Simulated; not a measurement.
# CaO3: one candidate structure, part 3 of 4

Where does CaO3 go from the start given, Cu3Au (L1_2) type (Pm-3m, No. 221)?

DFT PBE, scalar-relativistic, plane waves, PAW. The steps go on from the part before.

**4. Full relaxation**

input.yaml

```yaml
crystal:
  lattice:
    - [3.5982067413, 0.0, 0.0]
    - [0.0, 3.5982067413, 0.0]
    - [0.0, 0.0, 3.5982067413]
  atoms:
    - { symbol: Ca, position: [0.0, 0.0, 0.0] }
    - { symbol: O, position: [0.0, 0.5, 0.5], spin: 1.46 }
    - { symbol: O, position: [0.5, 0.0, 0.5], spin: 1.46 }
    - { symbol: O, position: [0.5, 0.5, 0.0], spin: 1.46 }
basis:
  ecutwfc: 420
kpoints:
  mp_grid: { grid: [14, 14, 14] }
hamiltonian:
  xc: pbe
scf:
  occupations: { method: gaussian, width: 0.1 }
output:
  forces: true
  stress: true
  eigenvalues: true
  populations: true
magnetization:
  spin_polarized: true
relax:
  adjacent_minimum: "off"
  f_tol: 0.01
  max_steps: 80
  cell: { stress_tol: 0.05 }
```

The run is started by

```bash
> dft run input.yaml --threads 1 --pin off --max-ram 2560MiB --backend cpu --events-out ev --progress --plain --runs-dir out
```

Output (excerpt; [...] marks lines left out):

```text
Warning: RAYON_NUM_THREADS=1 ignored (pool sized by the plan → 1); use --threads N
[...]
Pseudopotentials: kind: paw
Pseudopotential: Ca, paw, valence charge 10, recommended cutoff 420 eV (normal), Ca.paw
Pseudopotential: O, paw, valence charge 6, recommended cutoff 420 eV (normal), O.paw
Functional definition: PBE
[...]
Crystal: 4 atoms, lattice volume = 46.586 Å³
[...]
    - [3.5982067413, 0.0, 0.0]
    - [0.0, 3.5982067413, 0.0]
    - [0.0, 0.0, 3.5982067413]
  atoms:
    - { symbol: Ca, position: [0.0, 0.0, 0.0] }
    - { symbol: O, position: [0.0, 0.5, 0.5] }
    - { symbol: O, position: [0.5, 0.0, 0.5] }
    - { symbol: O, position: [0.5, 0.5, 0.0] }
--- Löwdin populations: 4 sites ---
  site symbol       q [e]    m [muB]
     0     Ca      8.3125    -0.0244
     1      O      6.4893     1.3596
     2      O      6.4893     1.3596
     3      O      6.4893     1.3596
  spilling = 0.007847 (of n_electrons = 28.000000)
```

Run time: 33 s. Hardware: 1 thread of Arm Neoverse V2, shared host; peak memory 0.43 GiB.

The steps of the relaxation:

| step | energy from step 1 (eV/cell) | largest force component (eV/Å) | pressure (GPa) | volume (Å³) |
| --- | --- | --- | --- | --- |
| 1 | 0.0000 | 0.0000 | 0.03 | 46.59 |
| 2 | 0.0000 | 0.0000 | 0.03 | 46.59 |

Step 1 is the start. Step 2 repeats the geometry before it on a plane-wave basis chosen anew for that cell, so its energy need not be comparable with the rows above.

|  | before | after | change |
| --- | --- | --- | --- |
| a (Å) | 3.598 | 3.598 | 0.0 % |
| b (Å) | 3.598 | 3.598 | 0.0 % |
| c (Å) | 3.598 | 3.598 | 0.0 % |
| volume (Å³/atom) | 11.65 | 11.65 | 0.0 % |
| shortest distance (Å) | 2.544 | 2.544 | 0.0 % |
| space group (0.01 Å) | Pm-3m | Pm-3m | same |

The run keeps the 48 symmetry operations of the start, so it could not have lowered the symmetry.

Per atom:

| atom | moment in the atom's sphere (μB) | Löwdin electrons |
| --- | --- | --- |
| Ca1 | -0.02 | 8.31 |
| O2 | 1.32 | 6.49 |
| O3 | 1.32 | 6.49 |
| O4 | 1.32 | 6.49 |

The Löwdin counts miss 0.22 of the 28 electrons, which the atomic orbitals do not span, so they are no charges.

**5. Reference for the rattle test**

input.yaml

```yaml
crystal:
  lattice:
    - [0.0, 3.5982067413, 0.0]
    - [0.0, 0.0, 3.5982067413]
    - [7.1964134826, 0.0, 0.0]
  atoms:
    - { symbol: Ca, position: [0.0, 0.0, 0.0] }
    - { symbol: Ca, position: [0.0, 0.0, 0.5] }
    - { symbol: O, position: [0.5, 0.5, 0.0], spin: 1.46 }
    - { symbol: O, position: [0.5, 0.5, 0.5], spin: 1.46 }
    - { symbol: O, position: [0.0, 0.5, 0.25], spin: 1.46 }
    - { symbol: O, position: [0.0, 0.5, 0.75], spin: 1.46 }
    - { symbol: O, position: [0.5, 0.0, 0.25], spin: 1.46 }
    - { symbol: O, position: [0.5, 0.0, 0.75], spin: 1.46 }
basis:
  ecutwfc: 420
kpoints:
  mp_grid: { grid: [6, 6, 4] }
hamiltonian:
  xc: pbe
scf:
  occupations: { method: gaussian, width: 0.1 }
output:
  forces: true
  stress: true
  eigenvalues: true
  populations: true
magnetization:
  spin_polarized: true
```

The run is started by

```bash
> dft run input.yaml --threads 1 --pin off --max-ram 2560MiB --backend cpu --events-out ev --progress --plain --runs-dir out
```

Output:

```text
Warning: RAYON_NUM_THREADS=1 ignored (pool sized by the plan → 1); use --threads N
[... 9 set-up lines as earlier in the session ...]
Crystal: 8 atoms, lattice volume = 93.173 Å³
Basis set: ecut = 420 eV, 1809 PW (Γ), exchange–correlation on 50×50×100 points (8 copies of the dense FFT grid, shifted against one another)
Bands: 41, of which v1, the nominal top of the filled ones, is band 28 counted from 1 (27 counted from 0)
Symmetry: 32 space group operations
Space group: Pm-3m (ITA 221), of the structure as read, at distance tolerance 4.5e-5 Å
Magnetic group: BNS 221.92 (UNI 1594), of the structure as read, at distance tolerance 4.5e-5 Å
k-points: 30 of 144
[... 6 set-up lines as earlier in the session ...]
Starting moments: Σ|m| = 8.76 μB on 6 of 8 sites
[... 2 set-up lines as earlier in the session ...]
SCF iter   1: F=—  HF=-7032.909970 eV  |F-HF|=—  |Δ(HF+E_count)|=         —  Δρ=6.83e-2 (↑6.83e-2 ↓6.41e-2)  dr2=1.91e1  dr2_m=4.81e-1  M=6.335 μB ∫|m|=6.971 μB  β_m=0.30  ethr=3.10e-3  ⟨swp⟩=10.3  Hψ=12916  notcnv=0  defer=1
preconditioner: auto → Kerker (q_TF=auto, 2.506 Å⁻¹)  [metal: Δε(μ)=0.031 eV  Ē_g=13.686 eV  σ=0.100 eV  W_gap=0.17  n_scr=28 (ndim 8)  ℏωp=27.7 eV  f_vac=0.000  D(μ)=9.72/eV (n_scr^D=140)]
spin=Collinear: Kerker preconditioning applied to the charge; magnetization (m = ρ↑ − ρ↓) channel mixes plain (no charge-response kernel on spin).
SCF iter   2: F=—  HF=-7029.635837 eV  |F-HF|=—  |Δ(HF+E_count)|=    3.27e0  Δρ=4.02e-2 (↑2.77e-2 ↓4.02e-2)  dr2=5.95e0  dr2_m=2.16e-1  M=7.305 μB ∫|m|=7.623 μB  β_m=0.30  ethr=3.10e-3  ⟨swp⟩=2.9  Hψ=5134  notcnv=0  defer=254
spin-set hold released at iteration 2 (site moments show no strong build): the magnetisation degrees of freedom join the quasi-Newton model from the next iteration; the mixer history was kept
SCF iter   3: F=—  HF=-7028.074979 eV  |F-HF|=—  |Δ(HF+E_count)|=    1.56e0  Δρ=2.51e-2 (↑2.51e-2 ↓2.05e-2)  dr2=1.24e0  dr2_m=2.94e-1  M=7.982 μB ∫|m|=8.160 μB  β_m=0.11  ethr=3.10e-3  ⟨swp⟩=3.6  Hψ=4882  notcnv=0  defer=254
SCF iter   4: F=—  HF=-7027.743939 eV  |F-HF|=—  |Δ(HF+E_count)|=   3.31e-1  Δρ=2.16e-2 (↑2.16e-2 ↓1.24e-2)  dr2=4.30e-1  dr2_m=1.70e-1  M=8.000 μB ∫|m|=8.159 μB  β_m=0.40  ethr=2.21e-3  ⟨swp⟩=2.8  Hψ=3571  notcnv=0  defer=259
SCF iter   5: F=—  HF=-7027.641955 eV  |F-HF|=—  |Δ(HF+E_count)|=   1.02e-1  Δρ=8.90e-3 (↑8.90e-3 ↓6.89e-3)  dr2=5.96e-2  dr2_m=4.03e-2  M=8.000 μB ∫|m|=8.162 μB  β_m=0.50  ethr=7.68e-4  ⟨swp⟩=2.2  Hψ=4455  notcnv=0  defer=263
SCF iter   6: F=—  HF=-7027.674502 eV  |F-HF|=—  |Δ(HF+E_count)|=   3.25e-2  Δρ=5.30e-3 (↑2.93e-3 ↓5.30e-3)  dr2=4.57e-2  dr2_m=7.66e-3  M=8.000 μB ∫|m|=8.175 μB  β_m=0.56  ethr=1.06e-4  ⟨swp⟩=2.0  Hψ=4396  notcnv=0  defer=263
SCF iter   7: F=—  HF=-7027.669850 eV  |F-HF|=—  |Δ(HF+E_count)|=   4.65e-3  Δρ=2.42e-3 (↑1.23e-3 ↓2.42e-3)  dr2=1.16e-2  dr2_m=8.14e-4  M=8.000 μB ∫|m|=8.179 μB  β_m=0.59  ethr=8.15e-5  ⟨swp⟩=2.2  Hψ=3693  notcnv=0  defer=263
SCF iter   8: F=—  HF=-7027.668753 eV  |F-HF|=—  |Δ(HF+E_count)|=   1.10e-3  Δρ=5.92e-4 (↑5.92e-4 ↓5.26e-4)  dr2=1.35e-3  dr2_m=4.87e-5  M=8.000 μB ∫|m|=8.179 μB  β_m=0.80  ethr=2.07e-5  ⟨swp⟩=2.4  Hψ=3410  notcnv=0  defer=263
SCF iter   9: F=—  HF=-7027.669272 eV  |F-HF|=—  |Δ(HF+E_count)|=   5.19e-4  Δρ=2.61e-4 (↑2.27e-4 ↓2.61e-4)  dr2=1.37e-4  dr2_m=3.32e-5  M=8.000 μB ∫|m|=8.179 μB  β_m=0.90  ethr=2.41e-6  ⟨swp⟩=2.2  Hψ=3534  notcnv=0  defer=263
SCF iter  10: F=—  HF=-7027.669340 eV  |F-HF|=—  |Δ(HF+E_count)|=   6.87e-5  Δρ=8.95e-5 (↑8.95e-5 ↓8.64e-5)  dr2=9.79e-6  dr2_m=4.93e-6  M=8.000 μB ∫|m|=8.178 μB  β_m=0.95  ethr=2.45e-7  ⟨swp⟩=2.2  Hψ=3373  notcnv=0  defer=263
SCF iter  11: F=—  HF=-7027.669377 eV  |F-HF|=—  |Δ(HF+E_count)|=   3.69e-5  Δρ=1.05e-5 (↑1.02e-5 ↓1.05e-5)  dr2=1.79e-7  dr2_m=7.14e-9  M=8.000 μB ∫|m|=8.178 μB  β_m=0.97  ethr=1.75e-8  ⟨swp⟩=2.1  Hψ=3506  notcnv=0  defer=263
SCF iter  12: F=-7027.669377 eV  HF=-7027.669377 eV  |F-HF|=5.42e-9  |Δ(HF+E_count)|=   7.75e-8  Δρ=1.86e-6 (↑1.50e-6 ↓1.86e-6)  dr2=4.70e-9  dr2_m=4.38e-10  M=8.000 μB ∫|m|=8.178 μB  ethr=1.79e-10  ⟨swp⟩=9.9  Hψ=10477  notcnv=0
SCF 1 converged in 12 iterations: F = -7027.669377 eV  dr2 = 4.70e-9
SCF converged after 12 iterations
Magnetization: 8.0000 μB (32.0000 up, 24.0000 down)
Absolute magnetization: 8.1781 μB (∫|ρ↑−ρ↓|, with the PAW one-centre terms)
Spin contamination: 0.0445 ħ² per cell (⟨S²⟩ above its minimum at these occupations)
Per-site moments (μB) at R_I (Å): [(-0.020695510853338855, 1.0495305095898064), (-0.020695510853338872, 1.0495305095898064), (1.3243148102869153, 1.0495305095898064), (1.3243148102869153, 1.0495305095898064), (1.3242773964156183, 1.0495305095898064), (1.3242773964156178, 1.0495305095898064), (1.324277396415616, 1.0495305095898064), (1.324277396415616, 1.0495305095898064)]
Free energy (F): -7027.669377 eV
Harris-Foulkes:  -7027.669377 eV  (|F-HF|=5.42e-9)
Internal energy: -7027.653810 eV  (E = F + TS)
E sigma→0 (E₀):  -7027.661594 eV
Entropy (-TS):   -0.015567 eV (-1.946 meV/atom)
Fermi energy:    5.601713 eV
--- Per-component energies (eV) ---
  E_band       = -310.467353
  E_kinetic    = 1575.541442
  E_local      = -2829.701084  (includes V_loc(G=0)·N_el)
  E_nonlocal   = 422.359174
  E_hartree    = 877.276931
  E_xc         = -708.585914
  E_vxc        = -895.436244  (∫ρ·V_xc dr)
  E_paw        = -2660.042848  (= ΣΔE_a)
  E_vpaw       = -337.798111  (= ΣTr[D̂ρ^β])
  E_aug_tail   = 0.013761  (compensation charges beyond the density's cutoff)
  E_ewald      = -3704.515272
  E_smearing   = -0.015567  (= −TS)
  E_closure    = 0.000000  (closes the sum)
  Σ components = -7027.669377   (vs F -7027.669377, Δ=0.00e0)
--- Forces (eV/Å), atoms counted from 1 ---
  atom   1  Ca     0.00000000     0.00000000    -0.00000000
  atom   2  Ca    -0.00000000    -0.00000000    -0.00000000
  atom   3  O      0.00000000    -0.00000000    -0.00000000
  atom   4  O     -0.00000000    -0.00000000    -0.00000000
  atom   5  O      0.00000000     0.00000000     0.00000000
  atom   6  O      0.00000000     0.00000000     0.00000000
  atom   7  O      0.00000000     0.00000000     0.00000000
  atom   8  O      0.00000000     0.00000000     0.00000000
  max |Σ_I F_I| component: 6.51e-30 eV/Å
--- Stress (GPa, compression-positive) ---
       -0.341039      -0.000000       0.000000
       -0.000000       0.158862       0.000000
        0.000000       0.000000       0.158862
  P = ⅓ Tr σ = -0.0078 GPa (-0.078 kbar)
--- Band table (eV; the first three rows and the last of 60) ---
  k-point 0 ↑: bands = ["-32.1263", "-32.1066", "-14.0982", "-13.0997", "-13.0997", "-13.0969", "-13.0631", "-13.0631", "-13.0294", "-11.6696", "-11.3102", "-10.8581", "-10.8538", "-10.7884", "1.7517", "1.7672", "1.7672", "2.0221", "2.0221", "2.6000", "3.1317", "3.3182", "3.5032", "3.5032", "3.9548", "3.9788", "3.9788", "4.6794", "4.6794", "5.0874", "5.1040", "5.1040", "11.6583", "11.6657", "13.1799", "13.4407", "13.4702", "13.4729", "13.4729", "13.6677", "13.9756"]
  k-point 1 ↑: bands = ["-32.1234", "-32.1095", "-14.0180", "-13.4579", "-13.0943", "-13.0943", "-13.0685", "-13.0685", "-12.6515", "-11.8859", "-11.1595", "-10.8877", "-10.8443", "-10.7981", "1.8014", "1.8014", "1.8102", "1.9813", "1.9813", "2.3233", "3.2401", "3.5674", "3.5674", "3.7158", "3.8191", "3.9041", "3.9041", "4.7442", "4.7442", "4.8797", "5.0447", "5.0447", "11.8818", "11.8904", "12.9637", "13.1251", "13.4981", "13.6377", "13.6593", "13.6593", "14.2975"]
  k-point 2 ↑: bands = ["-32.1165", "-32.1165", "-13.7917", "-13.7917", "-13.0814", "-13.0814", "-13.0814", "-13.0814", "-12.2517", "-12.2517", "-10.9859", "-10.9859", "-10.8213", "-10.8213", "1.8880", "1.8880", "1.8880", "1.8880", "1.9978", "1.9978", "3.5159", "3.5159", "3.7306", "3.7306", "3.7306", "3.7306", "4.3515", "4.3515", "4.8973", "4.8973", "4.8973", "4.8973", "12.4345", "12.4345", "12.4550", "12.4550", "13.5668", "13.5668", "14.1151", "14.1151", "14.1151"]
  k-point 29 ↓: bands = ["-32.1065", "-32.1065", "-13.3830", "-13.3830", "-13.3830", "-13.3830", "-13.1722", "-13.1722", "-9.4025", "-9.4025", "-9.1861", "-9.1861", "-9.1861", "-9.1861", "2.8058", "2.8058", "3.1549", "3.1549", "3.6840", "3.6840", "3.6840", "3.6840", "6.3990", "6.3990", "6.3990", "6.3990", "7.1042", "7.1042", "7.2960", "7.2960", "8.1124", "8.1124", "13.7489", "13.7489", "14.1679", "14.1679", "14.2054", "14.2054", "14.2054", "14.2054", "14.7328"]
--- Löwdin populations: 8 sites ---
  site symbol       q [e]    m [muB]
     0     Ca      8.3123    -0.0242
     1     Ca      8.3123    -0.0242
     2      O      6.4894     1.3596
     3      O      6.4894     1.3596
     4      O      6.4894     1.3595
     5      O      6.4894     1.3595
     6      O      6.4894     1.3595
     7      O      6.4894     1.3595
  spilling = 0.007842 (of n_electrons = 56.000000)
```

Wall time 19 s (1 thread of Arm Neoverse V2, shared host); peak memory 0.42 GiB.

By site:

```csv
atom,moment in the atom's sphere (μB),Löwdin electrons
Ca1,-0.02,8.31
Ca2,-0.02,8.31
O3,1.32,6.49
O4,1.32,6.49
O5,1.32,6.49
O6,1.32,6.49
O7,1.32,6.49
O8,1.32,6.49
```

The Löwdin counts miss 0.44 of the 56 electrons, which the atomic orbitals do not span, so they are no charges.

The cell is 2 times the relaxed one, so that distortions of longer period can show.

(Continued in part 4 of 4.)
